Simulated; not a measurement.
# SiGe31: levels at named points, part 2 of 2

How do gap and band edges of SiGe31 move from rung to rung, and at what price?

DFT PBEsol, scalar-relativistic, plane waves, PAW. Earlier steps stand in the parts before. Steps at another level of theory say so in their titles or inputs.

### 4 Relaxation repeated from the new cell

File input.yaml:

```yaml
crystal:
  lattice:
    - [5.6666074993, -5.6666074993, 5.6666074993]
    - [5.6666074993, 5.6666074993, -5.6666074993]
    - [-5.6666074993, 5.6666074993, 5.6666074993]
  atoms:
    - { symbol: Si, position: [0.25, 0.75, 0.0] }
    - { symbol: Ge, position: [0.4993917457, 0.5005967064, 0.0] }
    - { symbol: Ge, position: [0.75, 0.25, 0.0] }
    - { symbol: Ge, position: [0.0005967064, 0.75, 0.2493917457] }
    - { symbol: Ge, position: [0.0005967064, -0.0006082543, 0.0] }
    - { symbol: Ge, position: [0.25, 0.5005967064, 0.2493917457] }
    - { symbol: Ge, position: [0.4994032936, 0.2487950393, 0.2494032936] }
    - { symbol: Ge, position: [0.75, 0.75, 0.5] }
    - { symbol: Ge, position: [0.7487950393, -0.0005967064, 0.2494032936] }
    - { symbol: Ge, position: [0.0006082543, 0.5006082543, 0.5012049607] }
    - { symbol: Ge, position: [0.25, 0.25, 0.5] }
    - { symbol: Ge, position: [0.4993917457, 0.75, 0.7505967064] }
    - { symbol: Ge, position: [0.4994032936, -0.0005967064, 0.4987950393] }
    - { symbol: Ge, position: [0.7512049607, 0.5006082543, 0.7506082543] }
    - { symbol: Ge, position: [0.0006082543, 0.2512049607, 0.7506082543] }
    - { symbol: Ge, position: [0.25, -0.0006082543, 0.7505967064] }
    - { symbol: Ge, position: [0.4957808311, -0.0042191689, 0.2457808311] }
    - { symbol: Ge, position: [0.7503093774, 0.75, 0.2496220549] }
    - { symbol: Ge, position: [0.0003779451, 0.5003779451, 0.2506873224] }
    - { symbol: Ge, position: [0.25, -0.0003779451, 0.5003093774] }
    - { symbol: Ge, position: [0.25, 0.2503093774, 0.2496220549] }
    - { symbol: Ge, position: [0.4996220549, 0.75, 0.5003093774] }
    - { symbol: Ge, position: [0.7496906226, 0.4993126776, 0.4996906226] }
    - { symbol: Ge, position: [0.0003779451, 0.0006873224, 0.7503779451] }
    - { symbol: Ge, position: [-0.0006873224, 0.2496906226, 0.4996906226] }
    - { symbol: Ge, position: [0.25, 0.75, 0.7542191689] }
    - { symbol: Ge, position: [0.5006873224, 0.5003779451, 0.7503779451] }
    - { symbol: Ge, position: [0.7503093774, -0.0003779451, 0.0] }
    - { symbol: Ge, position: [0.7496906226, 0.2496906226, 0.7493126776] }
    - { symbol: Ge, position: [0.0042191689, 0.75, 0.0] }
    - { symbol: Ge, position: [0.25, 0.5042191689, 0.0] }
    - { symbol: Ge, position: [0.4996220549, 0.2503093774, 0.0] }
basis:
  ecutwfc: 420
kpoints:
  mp_grid: { grid: [6, 6, 6] }
hamiltonian:
  xc: pbesol
scf:
  occupations: { method: gaussian, width: 0.1 }
output:
  forces: true
  stress: true
  eigenvalues: true
relax:
  adjacent_minimum: "off"
  f_tol: 0.005
  max_steps: 80
  cell: { stress_tol: 0.05 }
```

Launch:

```
> dft run input.yaml --threads 8 --pin off --max-ram 22528MiB --backend cpu --events-out ev --progress --plain --runs-dir out
```

What it wrote, shortened:

```text
Warning: RAYON_NUM_THREADS=8 ignored (pool sized by the plan → 8); use --threads N
[...]
Pseudopotentials: kind: paw
Pseudopotential: Si, paw, valence charge 4, recommended cutoff 420 eV (normal), Si.paw
Pseudopotential: Ge, paw, valence charge 14, recommended cutoff 420 eV (normal), Ge.paw
Functional definition: PBEsol
[...]
Crystal: 32 atoms, lattice volume = 727.829 Å³
Basis set: ecut = 420 eV, 14243 PW (Γ), exchange–correlation on 144×144×144 points (8 copies of the dense FFT grid, shifted against one another)
Bands: 263, of which v1, the nominal top of the filled ones, is band 219 counted from 1 (218 counted from 0)
Symmetry: 24 space group operations
Space group: I-43m (ITA 217), of the structure as read, at distance tolerance 9.0e-5 Å
k-points: 16 of 216 (time reversal used)
[...]
    - { symbol: Ge, position: [0.25, -0.00037794507500001073, 0.5003093773750001] }
    - { symbol: Ge, position: [0.25, 0.25030937737500003, 0.24962205492500006] }
    - { symbol: Ge, position: [0.49962205492500006, 0.7500000000000001, 0.500309377375] }
    - { symbol: Ge, position: [0.7496906226250001, 0.49931267755, 0.49969062262499997] }
    - { symbol: Ge, position: [0.00037794507499999686, 0.0006873224500000275, 0.7503779450750001] }
    - { symbol: Ge, position: [-0.0006873224499999581, 0.24969062262499994, 0.49969062262499997] }
    - { symbol: Ge, position: [0.24999999999999997, 0.7500000000000001, 0.7542191689] }
    - { symbol: Ge, position: [0.5006873224500001, 0.5003779450750001, 0.7503779450750001] }
    - { symbol: Ge, position: [0.7503093773750001, -0.00037794507499999686, 0.0] }
    - { symbol: Ge, position: [0.749690622625, 0.24969062262499991, 0.74931267755] }
    - { symbol: Ge, position: [0.00421916890000007, 0.7500000000000001, 0.0] }
    - { symbol: Ge, position: [0.25, 0.5042191689, 0.0] }
    - { symbol: Ge, position: [0.49962205492500006, 0.2503093773750001, 0.0] }
```

Run time: 2.6 min. Hardware: 8 threads of Arm Neoverse V2, shared host; peak memory 7.3 GiB.

The steps of the relaxation:

```csv
step,energy from step 1 (eV/cell),largest force component (eV/Å),pressure (GPa),volume (Å³)
1,0.0000,0.0034,0.01,727.83
2,0.0000,0.0034,0.01,727.83
```

Step 1 is the start. Step 2 repeats the geometry before it on a plane-wave basis chosen anew for that cell, so its energy need not be comparable with the rows above.

|  | before | after | change |
| --- | --- | --- | --- |
| a (Å) | 9.815 | 9.815 | 0.0 % |
| b (Å) | 9.815 | 9.815 | 0.0 % |
| c (Å) | 9.815 | 9.815 | 0.0 % |
| volume (Å³/atom) | 22.74 | 22.74 | 0.0 % |
| shortest distance (Å) | 2.412 | 2.412 | 0.0 % |
| space group (0.01 Å) | I-43m | I-43m | same |

Forces and stress were held to the start's 24 operations: a distortion of lower symmetry was not tested.

### 5 Levels with PBEsol

input.yaml: that of step 4 with these lines changed.

```diff
@@ -24,3 +24,3 @@
     - { symbol: Ge, position: [0.7503093774, 0.75, 0.2496220549] }
-    - { symbol: Ge, position: [0.0003779451, 0.5003779451, 0.2506873224] }
+    - { symbol: Ge, position: [0.0003779451, 0.5003779451, 0.2506873225] }
     - { symbol: Ge, position: [0.25, -0.0003779451, 0.5003093774] }
@@ -29,6 +29,6 @@
     - { symbol: Ge, position: [0.7496906226, 0.4993126776, 0.4996906226] }
-    - { symbol: Ge, position: [0.0003779451, 0.0006873224, 0.7503779451] }
+    - { symbol: Ge, position: [0.0003779451, 0.0006873225, 0.7503779451] }
     - { symbol: Ge, position: [-0.0006873224, 0.2496906226, 0.4996906226] }
     - { symbol: Ge, position: [0.25, 0.75, 0.7542191689] }
-    - { symbol: Ge, position: [0.5006873224, 0.5003779451, 0.7503779451] }
+    - { symbol: Ge, position: [0.5006873225, 0.5003779451, 0.7503779451] }
     - { symbol: Ge, position: [0.7503093774, -0.0003779451, 0.0] }
@@ -42,2 +42,3 @@
   mp_grid: { grid: [6, 6, 6] }
+  band_path: { path: [[0.0, 0.0, 0.0], [0.05, 0.0, 0.0]], npoints: 1 }
 hamiltonian:
@@ -46,2 +47,3 @@
   occupations: { method: gaussian, width: 0.1 }
+  n_extra_bands: 19
 output:
@@ -50,6 +52,5 @@
   eigenvalues: true
-relax:
-  adjacent_minimum: "off"
-  f_tol: 0.005
-  max_steps: 80
-  cell: { stress_tol: 0.05 }
+  write_density: true
+  write_potential: true
+  elf: true
+  volumetric_format: npy
```

Launch:

```
> dft run input.yaml --threads 8 --pin off --max-ram 22528MiB --backend cpu --events-out ev --progress --plain --runs-dir out
```

What it wrote, shortened:

```text
Warning: RAYON_NUM_THREADS=8 ignored (pool sized by the plan → 8); use --threads N
scf.n_extra_bands = 19 over 219 filled bands (N_el = 438.0): the run solves 238 bands
[...]
Pseudopotentials: kind: paw
Pseudopotential: Si, paw, valence charge 4, recommended cutoff 420 eV (normal), Si.paw
Pseudopotential: Ge, paw, valence charge 14, recommended cutoff 420 eV (normal), Ge.paw
Functional definition: PBEsol
[...]
Crystal: 32 atoms, lattice volume = 727.829 Å³
Basis set: ecut = 420 eV, 14243 PW (Γ), exchange–correlation on 144×144×144 points (8 copies of the dense FFT grid, shifted against one another)
Bands: 238, of which v1, the nominal top of the filled ones, is band 219 counted from 1 (218 counted from 0)
Symmetry: 24 space group operations
Space group: I-43m (ITA 217), of the structure as read, at distance tolerance 9.0e-5 Å
k-points: 16 of 216 (time reversal used)
[...]
NSCF: frozen V_eff on 2 k-points
SCF converged after 9 iterations
Free energy (F): -132479.857009 eV
[...]
E sigma→0 (E₀):  -132479.855682 eV
Entropy (-TS):   -0.002654 eV (-0.083 meV/atom)
Fermi energy:    8.326981 eV
[...]
--- Forces (eV/Å), atoms counted from 1 ---
  atom   1  Si    -0.00000000     0.00000000    -0.00000000
  atom   2  Ge     0.00029002    -0.00040492     0.00040492
  atom   3  Ge    -0.00000000     0.00000000     0.00000000
  atom   4  Ge    -0.00040492     0.00040492     0.00029002
  atom   5  Ge     0.00029002     0.00040492    -0.00040492
  atom   6  Ge    -0.00040492     0.00029002     0.00040492
  atom   7  Ge     0.00040492     0.00040492    -0.00029002
  atom   8  Ge    -0.00000000     0.00000000    -0.00000000
[...]
--- Stress (GPa, compression-positive) ---
        0.009549       0.000000       0.000000
       -0.000000       0.009549       0.000000
        0.000000       0.000000       0.009549
  P = ⅓ Tr σ = 0.0095 GPa (0.095 kbar)
--- Band table (eV; the first three rows and the last of 16) ---
[...]
```

Run time: 1.7 min. Hardware: 8 threads of Arm Neoverse V2, shared host; peak memory 6.9 GiB.

Levels at named points, in eV from the top of the last band filled by count:

| point | band 217 | band 218 | band 219 | band 220 | band 221 | band 222 |
| --- | --- | --- | --- | --- | --- | --- |
| Γ | 0.00 | 0.00 | 0.00 | 0.00 | 0.64 | 0.64 |
| near G | -0.34 | -0.03 | 0.00 | 0.32 | 0.62 | 0.63 |

### 6 The run at r2SCAN

input.yaml: that of step 5 with these lines changed.

```diff
@@ -39,3 +39,3 @@
 basis:
-  ecutwfc: 420
+  ecutwfc: 500
 kpoints:
@@ -44,3 +44,3 @@
 hamiltonian:
-  xc: pbesol
+  xc: r2scan
 scf:
@@ -52,5 +52 @@
   eigenvalues: true
-  write_density: true
-  write_potential: true
-  elf: true
-  volumetric_format: npy
```

Launch:

```
> dft run input.yaml --threads 8 --pin off --max-ram 22528MiB --backend cpu --events-out ev --progress --plain --runs-dir out
```

What it wrote, shortened:

```text
Warning: RAYON_NUM_THREADS=8 ignored (pool sized by the plan → 8); use --threads N
scf.n_extra_bands = 19 over 219 filled bands (N_el = 438.0): the run solves 238 bands
[...]
Pseudopotentials: kind: paw
Pseudopotential: Si, paw, valence charge 4, recommended cutoff 500 eV (meta_gga), Si.paw
Pseudopotential: Ge, paw, valence charge 14, recommended cutoff 500 eV (meta_gga), Ge.paw
Functional definition: r2SCAN
[...]
Crystal: 32 atoms, lattice volume = 727.829 Å³
Basis set: ecut = 500 eV, 18533 PW (Γ), exchange–correlation on 288×288×288 points (64 copies of the dense FFT grid, shifted against one another)
Bands: 238, of which v1, the nominal top of the filled ones, is band 219 counted from 1 (218 counted from 0)
Symmetry: 24 space group operations
Space group: I-43m (ITA 217), of the structure as read, at distance tolerance 9.0e-5 Å
k-points: 16 of 216 (time reversal used)
[...]
NSCF: frozen V_eff on 2 k-points
SCF converged after 7 iterations
Free energy (F): -134029.146628 eV
[...]
E sigma→0 (E₀):  -134029.146621 eV
Entropy (-TS):   -0.000014 eV (-0.000 meV/atom)
Fermi energy:    8.431467 eV
[...]
--- Forces (eV/Å), atoms counted from 1 ---
  atom   1  Si    -0.00000000     0.00000000    -0.00000000
  atom   2  Ge     0.00340771    -0.00257541     0.00257541
  atom   3  Ge    -0.00000000     0.00000000     0.00000000
  atom   4  Ge    -0.00257541     0.00257541     0.00340771
  atom   5  Ge     0.00340771     0.00257541    -0.00257541
  atom   6  Ge    -0.00257541     0.00340771     0.00257541
  atom   7  Ge     0.00257541     0.00257541    -0.00340771
  atom   8  Ge    -0.00000000     0.00000000     0.00000000
[...]
--- Stress (GPa, compression-positive) ---
        0.011018      -0.000000       0.000000
        0.000000       0.011018       0.000000
        0.000000       0.000000       0.011018
  P = ⅓ Tr σ = 0.0110 GPa (0.110 kbar)
--- Band table (eV; the first three rows and the last of 16) ---
[...]
```

Wall time 2.2 min (8 threads of Arm Neoverse V2, shared host); peak memory 9.5 GiB.

Levels at named points, in eV from the top of the last band filled by count:

| point | band 217 | band 218 | band 219 | band 220 | band 221 | band 222 |
| --- | --- | --- | --- | --- | --- | --- |
| Γ | 0.00 | 0.00 | 0.00 | 0.46 | 0.95 | 0.95 |
| near G | -0.21 | -0.03 | 0.00 | 0.65 | 0.93 | 0.95 |

### 7 The ladder

| level | k mesh | gap (eV) | least direct gap (eV) | top at | bottom at | CPU time (s) |
| --- | --- | --- | --- | --- | --- | --- |
| PBEsol | 6×6×6 | 0.00 | 0.00 | Γ | Γ | 760 |
| r2SCAN | 6×6×6 | 0.45 | 0.46 | Γ | (-0.50, -0.50, -0.50) | 1000 |

Gaps are by band count over the mesh and the named points; a gap of 0 means that the bands overlap or touch.

### 8 Summary of results

This closing draws on all 2 parts. Changes of volume or cell count from the first structure of part 1.

```
                                                               quantity                                                                         value
                                            relaxed cell (conventional)  a = 11.333 Å, b = 11.333 Å, c = 11.333 Å, α = 90.00°, β = 90.00°, γ = 90.00°
                                                   space group (0.01 Å)                                                               I-43m (No. 217)
                                                                 volume                                                                 22.74 Å³/atom
formation energy (elements from runs with the same settings, not shown)                                                                 -0.00 eV/atom
                                                            gap, PBEsol                                                                       0.00 eV
                                                            gap, r2SCAN                                                             0.45 eV, indirect
```

What this shows: Relaxation raised the volume by 0.9 %. The gap runs from 0.00 eV (PBEsol) to 0.45 eV (r2SCAN).

The gaps are Kohn-Sham values of a semilocal functional, not quasiparticle or optical gaps. Such gaps usually fall short of the measured ones.
